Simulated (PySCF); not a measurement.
**ThH2: relaxation and vibrations of the singlet**

Aim: relax ThH2 as a singlet from a PBE0 minimum start, check by its vibrations whether the end is a minimum, and collect its spectrum and constants.

Method: PBE0, basis Th Stuttgart RSC 1997 with ECP60, H def2-TZVP, scalar-relativistic core potentials, no spin–orbit coupling, density fitting; program: PySCF 2.14.0.

## Step 1: The system as given

3 atoms, charge 0, spin multiplicity 1.

Bond lengths: Th1–H2 2.008 Å, Th1–H3 2.008 Å. Angles: H2–Th1–H3 124.1°.

Z-matrix (Å, degrees; charge 0 multiplicity 1):
```
Th
H  1 2.0081
H  1 2.0081 2 124.11
```

## Step 2: The SCF at the typed geometry

One driver script runs all steps and calls PySCF; scf.py shows how it sets up the SCF of each step. The optimiser is the driver's own. After this first run the driver tries any further starts and a stability analysis.

The input, scf.py:

```python
from pyscf import gto, scf, dft
mol = gto.M(atom='''
Th     0.000000     0.008104     0.000000
H     -0.000000    -0.932919     1.773971
H      0.000000    -0.932919    -1.773971''',
    basis={'Th': 'Stuttgart RSC 1997', 'H': 'def2-TZVP'},
    ecp={'Th': 'Stuttgart RSC 1997'},
    charge=0, spin=0)
mf = dft.RKS(mol, xc='PBE0')
mf.grids.atom_grid = (50, 194)
mf.grids.prune = None
aux = {'Th': 'AutoAux', 'H': 'def2-universal-JKFIT'}  # AutoAux: made from the orbital basis by basis_set_exchange (get_aux=1)
mf = mf.density_fit(auxbasis=aux)
mf.conv_tol = 1e-08
mf.diis_space = 10
mf.max_cycle = 60
mf.verbose = 4
# dm0: spherical densities of the free atoms in this basis, scaled to the electron count
mf.diis, mf.max_cycle = scf.ADIIS(), 15
mf.kernel(dm0)
mf.diis, mf.max_cycle = True, 60
mf.kernel(mf.make_rdm1())
```

On the command line:

```sh
OMP_NUM_THREADS=2 python axn.py task.json out
```

Output, cut to the lines that bear on the results:

```text
[... the frontier levels of the middle cycles are left out ...]
init E= -408.420060999967
  HOMO = -0.156533316364801  LUMO = -0.118315085418228  gap/eV = 1.03997
cycle= 1 E= -408.641008728502  delta_E= -0.221  |g|= 0.284  |ddm|= 4.68
  HOMO = -0.175707360425623  LUMO = -0.104669153885486  gap/eV = 1.93305
cycle= 2 E= -408.632483801009  delta_E= 0.00852  |g|= 0.441  |ddm|= 1.35
  HOMO = -0.166241701044866  LUMO = -0.0819609247377492  gap/eV = 2.29340
cycle= 3 E= -408.670847855453  delta_E= -0.0384  |g|= 0.0922  |ddm|= 0.702
cycle= 4 E= -408.670326445125  delta_E= 0.000521  |g|= 0.114  |ddm|= 0.396
cycle= 5 E= -408.671825072722  delta_E= -0.0015  |g|= 0.00718  |ddm|= 0.133
cycle= 6 E= -408.671841753275  delta_E= -1.67e-05  |g|= 0.00351  |ddm|= 0.0765
cycle= 7 E= -408.671845535571  delta_E= -3.78e-06  |g|= 0.00235  |ddm|= 0.0358
cycle= 8 E= -408.671845274129  delta_E= 2.61e-07  |g|= 0.00416  |ddm|= 0.0145
cycle= 9 E= -408.671848488096  delta_E= -3.21e-06  |g|= 0.00111  |ddm|= 0.00654
cycle= 10 E= -408.67184858885  delta_E= -1.01e-07  |g|= 0.00153  |ddm|= 0.00399
cycle= 11 E= -408.671848829296  delta_E= -2.4e-07  |g|= 0.000873  |ddm|= 0.00306
cycle= 12 E= -408.671848939054  delta_E= -1.1e-07  |g|= 0.000596  |ddm|= 0.00192
cycle= 13 E= -408.671848969311  delta_E= -3.03e-08  |g|= 0.000529  |ddm|= 0.00162
cycle= 14 E= -408.67184901012  delta_E= -4.08e-08  |g|= 0.000236  |ddm|= 0.000943
cycle= 15 E= -408.671849011988  delta_E= -1.87e-09  |g|= 0.000282  |ddm|= 0.000743
SCF not converged.
init E= -408.671849011988
cycle= 1 E= -408.671848999269  delta_E= 1.27e-08  |g|= 0.000439  |ddm|= 0.00087
cycle= 2 E= -408.671848964325  delta_E= 3.49e-08  |g|= 0.000673  |ddm|= 0.00139
cycle= 3 E= -408.671849026383  delta_E= -6.21e-08  |g|= 7.86e-06  |ddm|= 0.000823
cycle= 4 E= -408.671849026808  delta_E= -4.25e-10  |g|= 8.95e-07  |ddm|= 0.000187
  HOMO = -0.165995112919861  LUMO = -0.0811645800791446  gap/eV = 2.30836
Extra cycle  E= -408.671849026806  delta_E= 2.27e-12  |g|= 9.07e-07  |ddm|= 9.2e-06
converged SCF energy = -408.671849026806
```

This step, with its further starts and checks, ran for 8.6 s (2 threads of AMD EPYC 7R43 (Zen 3), shared host).

The test of internal stability found no lower closed-shell solution.

## Step 3: PBE0 minimum start, singlet: relaxation

The program finds C2v symmetry in the start, which this walk keeps.

scf.py: that of step 2 with these lines changed.

```diff
@@ -4 +4 @@
-H     -0.000000    -0.932919     1.773971
+H      0.000000    -0.932919     1.773971
@@ -18,5 +18 @@
-# dm0: spherical densities of the free atoms in this basis, scaled to the electron count
-mf.diis, mf.max_cycle = scf.ADIIS(), 15
-mf.kernel(dm0)
-mf.diis, mf.max_cycle = True, 60
-mf.kernel(mf.make_rdm1())
+mf.kernel()
```

Steps of the walk:

```
step  energy (Eh)  change (kJ/mol)  largest symmetric gradient (Eh/bohr)
   0  -408.671849             0.00                               0.00004
```

The walk took 3.3 s.

After 0 steps and 0.0 kJ/mol it ends at C2v: Th–H 2.008 Å (×2); H–Th–H 124.1°.

## Step 4: Is it a minimum? Harmonic modes

The point is checked on the finer grid, and tightened if its gradient asks for it. The Hessian and the dipole derivatives come from central differences of analytic gradients, with steps of 0.02 bohr.

scf.py: that of step 3 with these lines changed.

```diff
@@ -10 +10 @@
-mf.grids.atom_grid = (50, 194)
+mf.grids.atom_grid = (75, 302)
@@ -14 +14 @@
-mf.conv_tol = 1e-08
+mf.conv_tol = 1e-10
```

This SCF starts from the last density.

Log of the central SCF (cycles and frontier levels):

```text
init E= -408.67179537233
  HOMO = -0.165995773311515  LUMO = -0.0811685494370099  gap/eV = 2.30827
cycle= 1 E= -408.671795372333  delta_E= -3.35e-12  |g|= 5.08e-06  |ddm|= 2.51e-05
  HOMO = -0.165996169876555  LUMO = -0.0811689943214554  gap/eV = 2.30827
Extra cycle  E= -408.67179537233  delta_E= 3.13e-12  |g|= 7.7e-06  |ddm|= 2.86e-05
converged SCF energy = -408.67179537233
```

The whole step took 42 s.

Geometry: C2v; Th–H 2.008 Å (×2); H–Th–H 124.1°.

Harmonic modes (main isotopes):

```csv
symmetry,ω (cm⁻¹),IR (km/mol),type
a1,582,3.2,bend
b2,1540,530,stretch
a1,1579,83.8,stretch
```

All wavenumbers are real: a minimum.

Constants and moments:

| Quantity | Value |
| --- | --- |
| Dipole moment | 1.32 D |
| Highest occupied level | -4.52 eV |
| Lowest empty level | -2.21 eV |
| Rotational constants | 9.527, 2.658, 2.078 cm⁻¹ |
| Zero-point energy | 22.1 kJ/mol |
| Principal polarisabilities | 96.0, 132.5, 145.1 bohr³ |
| Principal traceless quadrupole moments about the centre of mass | -1.31, 0.53, 0.78 D Å |
| Entropy at 298.15 K and 1 bar | 240.5 J/(mol K) |
| Heat capacity Cp at 298.15 K | 38.2 J/(mol K) |
| Enthalpy at 298.15 K above 0 K | 10.38 kJ/mol |
| Rotational symmetry number | 2 |

Populations by atom (charges in e):

| atom | Mulliken | Löwdin | polar tensor | Mayer order to Th1 |
| --- | --- | --- | --- | --- |
| Th1 | 0.29 | 0.28 | 0.52 | – |
| H2,3 | -0.14 | -0.14 | -0.26 | 0.98 |

Outer orbital energies (eV). occupied: -96.06, -48.63, -24.90, -24.87, -24.80, -8.60, -7.56, -4.52; empty: -2.21, -2.20, -1.98, -1.50.

Mulliken populations on Th1 (outside its core potential): s 5.57, p 12.15, d 11.74, f 0.25.

## Step 5: The broken-symmetry singlet

A stability analysis found the closed shell of the lowest minimum unstable towards spin polarisation, so the unrestricted solution is followed.

The program finds C2v symmetry in the start, which may break.

scf.py: that of step 4 with these lines changed.

```diff
@@ -9,2 +9,2 @@
-mf = dft.RKS(mol, xc='PBE0')
-mf.grids.atom_grid = (75, 302)
+mf = dft.UKS(mol, xc='PBE0')
+mf.grids.atom_grid = (50, 194)
@@ -14 +14 @@
-mf.conv_tol = 1e-10
+mf.conv_tol = 1e-08
```

Energy and gradient, step by step:

```
step  energy (Eh)  change (kJ/mol)  largest gradient (Eh/bohr)
   0  -408.678184             0.00                     0.00552
   1  -408.678325            -0.37                     0.00345
   2  -408.678415            -0.61                     0.00006
```

The walk took 14 s.

End point (C2v, 2 steps, 0.6 kJ/mol gained): Th–H 2.027 Å (×2); H–Th–H 121.5°.

## Step 6: Hessian and properties

As before: finer grid, then central differences.

scf.py: that of step 5 with these lines changed.

```diff
@@ -3,3 +3,3 @@
-Th     0.000000     0.008104     0.000000
-H      0.000000    -0.932919     1.773971
-H      0.000000    -0.932919    -1.773971''',
+Th    -0.000000     0.008933    -0.000000
+H      0.000000    -0.982925     1.768205
+H      0.000000    -0.982925    -1.768205''',
@@ -10 +10 @@
-mf.grids.atom_grid = (50, 194)
+mf.grids.atom_grid = (75, 302)
@@ -14 +14 @@
-mf.conv_tol = 1e-08
+mf.conv_tol = 1e-10
```

Log of the central SCF (cycles and frontier levels):

```text
init E= -408.678380679535
[... the frontier-level lines of each cycle are left out ...]
cycle= 1 E= -408.678380679539  delta_E= -4.21e-12  |g|= 4.66e-06  |ddm|= 2.93e-05
Extra cycle  E= -408.678380679539  delta_E= -1.14e-13  |g|= 6.22e-06  |ddm|= 3.04e-05
converged SCF energy = -408.678380679539  <S^2> = 0.73369952  2S+1 = 1.9836325
```

The whole step ran for 79 s (2 threads of AMD EPYC 7R43 (Zen 3), shared host).

Geometry: C2v; Th–H 2.027 Å (×2); H–Th–H 121.4°.

Modes, for the most abundant isotopes:

```csv
ω (cm⁻¹),IR (km/mol),type
557,11.7,bend
1511,637,stretch
1534,138,stretch
```

Every mode is real; the point is a minimum.

The SCF density has lower symmetry than the nuclear frame, so the modes carry no labels.

Properties at this point:

- Dipole moment: 1.59 D
- Highest occupied level: -4.61 eV
- Lowest empty level: -1.87 eV
- Rotational constants: 8.575, 2.675, 2.039 cm⁻¹
- Zero-point energy: 21.5 kJ/mol
- Principal polarisabilities: 90.9, 130.1, 140.5 bohr³
- Principal traceless quadrupole moments about the centre of mass: -2.39, 0.16, 2.22 D Å
- Entropy at 298.15 K and 1 bar: 241.2 J/(mol K)
- Heat capacity Cp at 298.15 K: 38.5 J/(mol K)
- Enthalpy at 298.15 K above 0 K: 10.43 kJ/mol
- Rotational symmetry number: 2
- Spin squared ⟨S²⟩: 0.734

Charges (e) and bond orders:

```tsv
atom	Mulliken	Löwdin	polar tensor	spin (Mulliken)	Mayer order to Th1
Th1	0.31	0.27	0.61	0.00	–
H2,3	-0.15	-0.14	-0.30	0.00	0.97
```

Mulliken populations on Th1 (outside its core potential): s 5.27, p 12.16, d 12.04, f 0.22.

## Step 7: All stationary points

| spin | group | bonds | imaginary modes (cm⁻¹) | ΔE (kJ/mol) | with zero-point energy |
| --- | --- | --- | --- | --- | --- |
| broken-symmetry (Ms = 0) | C2v (density of lower symmetry) | Th–H 2.027 Å (×2) | none | 0.0 | 0.0 |
| singlet | C2v | Th–H 2.008 Å (×2) | none | 17.3 | 17.9 |

## Step 8: Results

| quantity | value |
| --- | --- |
| minimum | broken-symmetry (Ms = 0), C2v |
| geometry | Th–H 2.027 Å (×2); H–Th–H 121.4° |
| wavenumbers (cm⁻¹) | 557, 1511, 1534 |
| dipole moment | 1.59 D |
| highest occupied, lowest empty level (either spin) | -4.61, -1.87 eV |
| polar-tensor charge of Th1 | +0.61 e |
| zero-point energy | 21.5 kJ/mol |
| entropy at 298.15 K | 241.2 J/(mol K) |
| ⟨S²⟩ | 0.734 |

The molecule stays C2v, as typed, and the end point is a minimum. The determinant is spin-contaminated (⟨S²⟩ = 0.73 against 0.00), so it is no pure spin state. The strongest infrared band lies at 1511 cm⁻¹ (stretch). Other starts or spin states, not run here, may lie lower. The determinant is spin-contaminated (⟨S²⟩ = 0.73, pure value 0.00). The SCF density has lower symmetry than the nuclear frame. With an element this heavy the missing spin–orbit coupling can shift these numbers.

The search up to here took 2.6 min.
